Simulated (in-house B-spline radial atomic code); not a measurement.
# Ds⁵⁷⁺: excited configurations in jj coupling

How much energy does it take to promote electrons of Ds⁵⁷⁺ to other shells? Each configuration is solved by itself and compared with the reference.

Program: in-house B-spline radial atomic code version 1. Level of theory: Dirac-Hartree-Fock, average of configuration, Fermi nucleus, basis-set limit. These are calculated values, not measurements, unless marked.

**1. The system**

```
element       : darmstadtium (Z = 110)
charge        : +57
electrons     : 53
configuration : 1s2 2s2 2p6 3s2 3p6 3d10 4s2 4p6 4d10 4f-6 4f+1
Hamiltonian   : Dirac-Coulomb
nucleus       : Fermi, rms radius 6.052 fm
```

In configurations, a minus sign after the shell means j = l − 1/2 and a plus sign j = l + 1/2; the count of electrons follows.

The configuration is taken from the isoelectronic series, and need not be the lowest at this charge.

The run's settings:

```ini
Z = 110
electrons = 53.0
configuration = 1s2 2s2 2p6 3s2 3p6 3d10 4s2 4p6 4d10 4f-6 4f+1
hamiltonian = dirac
method = hf
spin_polarised = False
nucleus = fermi
rms_radius = 6.0522139476378785
mass_number = 282
atomic_mass = 282.166174
speed_of_light = 137.035999084
```

From the earlier run of the reference: total energy -42743.255193 hartree. Levels, eight at most:

| orbital | occupation | energy (eV) | <r> (bohr) |
| --- | --- | --- | --- |
| 3d5/2 | 6 | -8681.06 | 0.1121 |
| 4s1/2 | 2 | -5425.10 | 0.2297 |
| 4p1/2 | 2 | -5197.20 | 0.2248 |
| 4p3/2 | 4 | -4439.61 | 0.2606 |
| 4d3/2 | 4 | -4093.99 | 0.2493 |
| 4d5/2 | 6 | -3942.04 | 0.2593 |
| 4f5/2 | 6 | -3524.88 | 0.2337 |
| 4f7/2 | 1 | -3475.67 | 0.2382 |

**2. 1s2 2s2 2p6 3s2 3p6 3d10 4s2 4p6 4d-3 4d+6 4f-6 4f+1 8f+1**

The settings differ from step 1 so:

```diff
@@ -2,3 +2,3 @@
 electrons = 53.0
-configuration = 1s2 2s2 2p6 3s2 3p6 3d10 4s2 4p6 4d10 4f-6 4f+1
+configuration = 1s2 2s2 2p6 3s2 3p6 3d10 4s2 4p6 4d-3 4d+6 4f-6 4f+1 8f+1
 hamiltonian = dirac
```

Main fields of the result record, rounded:

```text
status: converged
iterations: 11
energy [hartree]: {"total": -42621.3163365, "kinetic": 60372.7661984, "nuclear": -111490.57276, "coulomb": 9022.7334861, "exact_exchange": -526.243261368}
breit [hartree]: {"gaunt": 80.45597, "retardation": -8.069344, "frequency_dependence": -2.344597}
qed [hartree]: {"self_energy": 78.37939, "uehling": -26.99774, "wichmann_kroll": 1.688733}
recoil [hartree]: 0.04241437
total_with_corrections [hartree]: -42498.1615072
orbitals [hartree, bohr; first row names the columns]:
  - ["name", "occ", "eps", "<r>"]
  - ["1s1/2", 2.0, -6842.0066, 0.010167]
  - ["2s1/2", 2.0, -1471.4183, 0.041689]
  - ["2p1/2", 2.0, -1432.8083, 0.03257]
  - ["2p3/2", 4.0, -1072.6894, 0.045544]
  - ["3s1/2", 2.0, -471.80446, 0.10969]
  - ["3p1/2", 2.0, -453.89083, 0.10169]
  - ["3p3/2", 4.0, -365.17575, 0.12409]
  - ["3d3/2", 4.0, -338.1985, 0.10621]
  - ["3d5/2", 6.0, -322.16497, 0.112]
  - ["4s1/2", 2.0, -201.79722, 0.22916]
  - ["4p1/2", 2.0, -193.23405, 0.22412]
  - ["4p3/2", 4.0, -165.45992, 0.25967]
  - ["4d3/2", 3.0, -152.82891, 0.2481]
  - ["4d5/2", 6.0, -147.23284, 0.25812]
  - ["4f5/2", 6.0, -131.88363, 0.23236]
  - ["4f7/2", 1.0, -130.02221, 0.23812]
  - ["8f7/2", 1.0, -28.614945, 1.4271]
sum_r [bohr^k]: {"-1": 1014.288, "1": 9.66464, "2": 4.221809}
energy_minus_base [hartree]: 121.938856
energy_minus_base_with_corrections [hartree]: 121.748504
```

Wall time 0.93 s (1 thread, shared host).

energy_minus_base is the energy less that of the reference run.

**3. 1s2 2s2 2p6 3s2 3p6 3d10 4s2 4p6 4d10 4f-4 4f+3**

The settings differ from step 2 so:

```diff
@@ -2,3 +2,3 @@
 electrons = 53.0
-configuration = 1s2 2s2 2p6 3s2 3p6 3d10 4s2 4p6 4d-3 4d+6 4f-6 4f+1 8f+1
+configuration = 1s2 2s2 2p6 3s2 3p6 3d10 4s2 4p6 4d10 4f-4 4f+3
 hamiltonian = dirac
```

Results of the run:

```text
status: converged
iterations: 8
energy [hartree]: {"total": -42739.9200392, "kinetic": 60494.0581841, "nuclear": -111873.969414, "coulomb": 9168.45552716, "exact_exchange": -528.464336091}
breit [hartree]: {"gaunt": 80.57027, "retardation": -8.096927, "frequency_dependence": -2.344054}
qed [hartree]: {"self_energy": 78.37613, "uehling": -26.99354, "wichmann_kroll": 1.688475}
recoil [hartree]: 0.04243586
total_with_corrections [hartree]: -42616.6772491
orbitals [hartree, bohr; first row names the columns]:
  - ["name", "occ", "eps", "<r>"]
  - ["1s1/2", 2.0, -6838.4808, 0.010167]
  - ["2s1/2", 2.0, -1468.0027, 0.041694]
  - ["2p1/2", 2.0, -1429.3926, 0.032575]
  - ["2p3/2", 4.0, -1069.2803, 0.045553]
  - ["3s1/2", 2.0, -468.80977, 0.10974]
  - ["3p1/2", 2.0, -450.75187, 0.10171]
  - ["3p3/2", 4.0, -362.32819, 0.1242]
  - ["3d3/2", 4.0, -334.99837, 0.10607]
  - ["3d5/2", 6.0, -319.34997, 0.11217]
  - ["4s1/2", 2.0, -199.42553, 0.22968]
  - ["4p1/2", 2.0, -190.84586, 0.22475]
  - ["4p3/2", 4.0, -163.27647, 0.26047]
  - ["4d3/2", 4.0, -150.15734, 0.24944]
  - ["4d5/2", 6.0, -145.12899, 0.25907]
  - ["4f5/2", 4.0, -129.45784, 0.23373]
  - ["4f7/2", 3.0, -127.88094, 0.23805]
sum_r [bohr^k]: {"-1": 1017.773, "1": 8.520011, "2": 2.013079}
energy_minus_base [hartree]: 3.33515341
energy_minus_base_with_corrections [hartree]: 3.23276235
```

Run time: 0.59 s. Hardware: 1 thread, shared host.

**4. Configuration 1s2 2s2 2p6 3s2 3p6 3d10 4s2 4p6 4d10 4f-3 4f+4**

The settings differ from step 3 so:

```diff
@@ -2,3 +2,3 @@
 electrons = 53.0
-configuration = 1s2 2s2 2p6 3s2 3p6 3d10 4s2 4p6 4d10 4f-4 4f+3
+configuration = 1s2 2s2 2p6 3s2 3p6 3d10 4s2 4p6 4d10 4f-3 4f+4
 hamiltonian = dirac
```

Results of the run:

```text
status: converged
iterations: 8
energy [hartree]: {"total": -42738.4254174, "kinetic": 60489.8999174, "nuclear": -111865.86268, "coulomb": 9165.24709318, "exact_exchange": -527.709747722}
breit [hartree]: {"gaunt": 80.53026, "retardation": -8.096866, "frequency_dependence": -2.344917}
qed [hartree]: {"self_energy": 78.38131, "uehling": -26.99373, "wichmann_kroll": 1.688488}
recoil [hartree]: 0.04243946
total_with_corrections [hartree]: -42615.2184365
orbitals [hartree, bohr; first row names the columns]:
  - ["name", "occ", "eps", "<r>"]
  - ["1s1/2", 2.0, -6838.5565, 0.010167]
  - ["2s1/2", 2.0, -1468.0817, 0.041694]
  - ["2p1/2", 2.0, -1429.4691, 0.032575]
  - ["2p3/2", 4.0, -1069.362, 0.045553]
  - ["3s1/2", 2.0, -468.87456, 0.10974]
  - ["3p1/2", 2.0, -450.75535, 0.10169]
  - ["3p3/2", 4.0, -362.43197, 0.1242]
  - ["3d3/2", 4.0, -334.92858, 0.10602]
  - ["3d5/2", 6.0, -319.5112, 0.11219]
  - ["4s1/2", 2.0, -199.45243, 0.22966]
  - ["4p1/2", 2.0, -190.77053, 0.22474]
  - ["4p3/2", 4.0, -163.33723, 0.26042]
  - ["4d3/2", 4.0, -150.00899, 0.24953]
  - ["4d5/2", 6.0, -145.25863, 0.25895]
  - ["4f5/2", 3.0, -129.41677, 0.23372]
  - ["4f7/2", 4.0, -127.95579, 0.23797]
sum_r [bohr^k]: {"-1": 1017.7, "1": 8.523267, "2": 2.014683}
energy_minus_base [hartree]: 4.82977521
energy_minus_base_with_corrections [hartree]: 4.69157494
```

It took 0.59 s on 1 thread, shared host.

**5. Run with 1s2 2s2 2p6 3s2 3p6 3d10 4s2 4p6 4d10 4f-1 4f+6**

The settings differ from step 4 so:

```diff
@@ -2,3 +2,3 @@
 electrons = 53.0
-configuration = 1s2 2s2 2p6 3s2 3p6 3d10 4s2 4p6 4d10 4f-3 4f+4
+configuration = 1s2 2s2 2p6 3s2 3p6 3d10 4s2 4p6 4d10 4f-1 4f+6
 hamiltonian = dirac
```

Results of the run:

```text
status: converged
iterations: 8
energy [hartree]: {"total": -42735.7824233, "kinetic": 60481.9205415, "nuclear": -111850.186869, "coulomb": 9162.99132469, "exact_exchange": -530.507420152}
breit [hartree]: {"gaunt": 80.48117, "retardation": -8.096788, "frequency_dependence": -2.346655}
qed [hartree]: {"self_energy": 78.39166, "uehling": -26.99412, "wichmann_kroll": 1.688512}
recoil [hartree]: 0.04244654
total_with_corrections [hartree]: -42612.6162012
orbitals [hartree, bohr; first row names the columns]:
  - ["name", "occ", "eps", "<r>"]
  - ["1s1/2", 2.0, -6838.7031, 0.010167]
  - ["2s1/2", 2.0, -1468.2344, 0.041694]
  - ["2p1/2", 2.0, -1429.617, 0.032574]
  - ["2p3/2", 4.0, -1069.5202, 0.045554]
  - ["3s1/2", 2.0, -468.99911, 0.10973]
  - ["3p1/2", 2.0, -450.75715, 0.10165]
  - ["3p3/2", 4.0, -362.63489, 0.12421]
  - ["3d3/2", 4.0, -334.78416, 0.10591]
  - ["3d5/2", 6.0, -319.82918, 0.11225]
  - ["4s1/2", 2.0, -199.50343, 0.22962]
  - ["4p1/2", 2.0, -190.61691, 0.22474]
  - ["4p3/2", 4.0, -163.45641, 0.26032]
  - ["4d3/2", 4.0, -149.70947, 0.24969]
  - ["4d5/2", 6.0, -145.51542, 0.25871]
  - ["4f5/2", 1.0, -129.33164, 0.23371]
  - ["4f7/2", 6.0, -128.10274, 0.23781]
sum_r [bohr^k]: {"-1": 1017.557, "1": 8.529415, "2": 2.01767}
energy_minus_base [hartree]: 7.47276923
energy_minus_base_with_corrections [hartree]: 7.29381025
```

It took 0.59 s on 1 thread, shared host.

**6. Energies above the reference**

| net move | configuration | energy above the reference (eV) | with Breit, QED, recoil (eV) | largest <r> (bohr) |
| --- | --- | --- | --- | --- |
| 2×4f5/2 → 2×4f7/2 | 1s2 2s2 2p6 3s2 3p6 3d10 4s2 4p6 4d10 4f-4 4f+3 | 90.754 | 87.968 | 0.260 |
| 3×4f5/2 → 3×4f7/2 | 1s2 2s2 2p6 3s2 3p6 3d10 4s2 4p6 4d10 4f-3 4f+4 | 131.42 | 127.66 | 0.260 |
| 5×4f5/2 → 5×4f7/2 | 1s2 2s2 2p6 3s2 3p6 3d10 4s2 4p6 4d10 4f-1 4f+6 | 203.34 | 198.47 | 0.260 |
| 4d3/2 → 8f7/2 | 1s2 2s2 2p6 3s2 3p6 3d10 4s2 4p6 4d-3 4d+6 4f-6 4f+1 8f+1 | 3318.13 | 3312.95 | 1.43 |

**Reading.** The lowest of them is 2×4f5/2 → 2×4f7/2 at 90.754 eV and the highest 4d3/2 → 8f7/2 at 3318.13 eV. Two partly filled shells share a symmetry and can mix in the average, which may lower the energy, for: 4d3/2 → 8f7/2. These are averages over configurations, without correlation, not spectroscopic levels.
